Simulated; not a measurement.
**BH8NSi2: comparison of dispersion corrections**

Aim: a comparison of dispersion corrections, for BH8NSi2, run from a script.

All numbers are computed with the Python package of the program. The levels of theory stand in the script.

## 1. Starting point

Bond lengths: B1–Si2 1.881 Å, Si2–N3 1.760 Å, N3–Si4 1.832 Å, B1–H5 1.243 Å, B1–H6 1.194 Å, Si2–H7 1.457 Å, Si2–H8 1.471 Å, N3–H9 1.103 Å, Si4–H10 1.524 Å, Si4–H11 1.397 Å, Si4–H12 1.455 Å. Angles (14 of 18 angles, heavy atoms first): B1–Si2–N3 108.2°, Si2–N3–Si4 110.3°, B1–Si2–H7 109.8°, B1–Si2–H8 110.1°, N3–Si2–H7 109.0°, N3–Si2–H8 108.0°, Si2–B1–H5 120.1°, Si2–B1–H6 124.5°, Si2–N3–H9 108.6°, Si4–N3–H9 105.4°, N3–Si4–H10 105.9°, N3–Si4–H11 111.9°, N3–Si4–H12 107.7°, H7–Si2–H8 111.6°.

The script holds or builds the structure itself.

## 2. Script

File disp_bh8nsi2.py:

```python
"""Size of D3 and D4 in BH8NSi2."""

from dataclasses import dataclass
import warnings

import dft as az
from ase import Atoms


@dataclass
class Settings:
    basis_set: str = "def2-SVP"


settings = Settings()

warnings.simplefilter("ignore", az.DeckWarning)

atoms = Atoms(["B", "Si", "N", "Si", "H", "H", "H", "H", "H", "H", "H", "H"], positions=[
    (-1.7578, 1.7365, 0.1605),
    (-0.8594, 0.1341, -0.243),
    (0.8284, 0.3184, 0.2204),
    (1.7579, -1.2205, -0.1341),
    (-2.3303, 2.3732, -0.7403),
    (-1.8541, 2.201, 1.2561),
    (-1.444, -0.9637, 0.5165),
    (-0.907, -0.1219, -1.6908),
    (0.8816, 0.4464, 1.3146),
    (1.0393, -2.3265, 0.6304),
    (3.0822, -1.1407, 0.3024),
    (1.64, -1.4915, -1.5586),
])
bh8nsi2 = az.Crystal.molecule_from_ase(atoms)

calculation = bh8nsi2.calculation().basis(gaussian=settings.basis_set)
for name in ["r2scan", "b3lyp"]:
    for correction in ("d3bj", "d4"):
        rep = calculation.functional(name, dispersion=correction).run(threads=1, pin="off").report
        print(f"{name:8s} {correction:5s} total {rep['free_energy_ev']:.5f} eV, of which dispersion {1000 * rep['dispersion']['energy']['ev']:.2f} meV")
```

## 3. What the engine is handed

The engine receives this input (first run):

```yaml
crystal:
  periodic: [false, false, false]
  atoms:
    - { symbol: B, position_ang: [-1.7578, 1.7365, 0.1605] }
    - { symbol: Si, position_ang: [-0.8594, 0.1341, -0.243] }
    - { symbol: "N", position_ang: [0.8284, 0.3184, 0.2204] }
    - { symbol: Si, position_ang: [1.7579, -1.2205, -0.1341] }
    - { symbol: H, position_ang: [-2.3303, 2.3732, -0.7403] }
    - { symbol: H, position_ang: [-1.8541, 2.201, 1.2561] }
    - { symbol: H, position_ang: [-1.444, -0.9637, 0.5165] }
    - { symbol: H, position_ang: [-0.907, -0.1219, -1.6908] }
    - { symbol: H, position_ang: [0.8816, 0.4464, 1.3146] }
    - { symbol: H, position_ang: [1.0393, -2.3265, 0.6304] }
    - { symbol: H, position_ang: [3.0822, -1.1407, 0.3024] }
    - { symbol: H, position_ang: [1.64, -1.4915, -1.5586] }
basis:
  gaussian:
    orbitals: def2-SVP
hamiltonian:
  xc: r2scan
  dispersion: d3bj
```

## 4. Running it

The run is started by

```sh
$ python disp_bh8nsi2.py
```

What it wrote:

```text
r2scan   d3bj  total -18041.28739 eV, of which dispersion -75.87 meV
r2scan   d4    total -18041.27460 eV, of which dispersion -63.08 meV
b3lyp    d3bj  total -18046.01626 eV, of which dispersion -482.28 meV
b3lyp    d4    total -18045.95220 eV, of which dispersion -418.22 meV
```

Run time: 18 s. Hardware: 1 thread of Arm Neoverse V1, shared host; peak memory 0.28 GiB.

## 5. What changed from run to run

The engine's inputs for the other runs:

Run 2, against run 1:

```diff
@@ -21 +21 @@
-  dispersion: d3bj
+  dispersion: d4
```

Run 3, against run 1:

```diff
@@ -20 +20 @@
-  xc: r2scan
+  xc: b3lyp
```

Run 4, against run 1:

```diff
@@ -20,2 +20,2 @@
-  xc: r2scan
-  dispersion: d3bj
+  xc: b3lyp
+  dispersion: d4
```

## 6. What each run gave

From the records of these 4 runs:

| run | functional | dispersion | energy (eV) | SCF cycles | CPU time (s) |
| --- | --- | --- | --- | --- | --- |
| 1 | r2scan | d3bj | -18041.2874 | 18 | 5.9 |
| 2 | r2scan | d4 | -18041.2746 | 18 | 5.9 |
| 3 | b3lyp | d3bj | -18046.0163 | 16 | 3 |
| 4 | b3lyp | d4 | -18045.9522 | 16 | 3 |

Totals hang on method, basis and potentials, so only like runs compare.

## 7. Outcome

```
         quantity                  value
dispersion energy  -482.28 to -63.08 meV
    runs compared                      4
```

**Reading.** The dispersion term depends on the functional it is damped for, so it isn't a property of the molecule alone. All 4 runs converged, in 16 to 18 cycles. Caveats:
- The geometry is a force-field or estimated start, not a minimum of this method, and the basis set is short of its limit. D4 holds the three-body term, and d3bj doesn't.
- b3lyp holds the VWN-RPA fit, as in Gaussian; the form of ORCA and Turbomole is b3lyp5.
- A dispersion term here runs with damping parameters fitted for another variant or functional.
- The script silences the warnings on its input, which a real study should read.
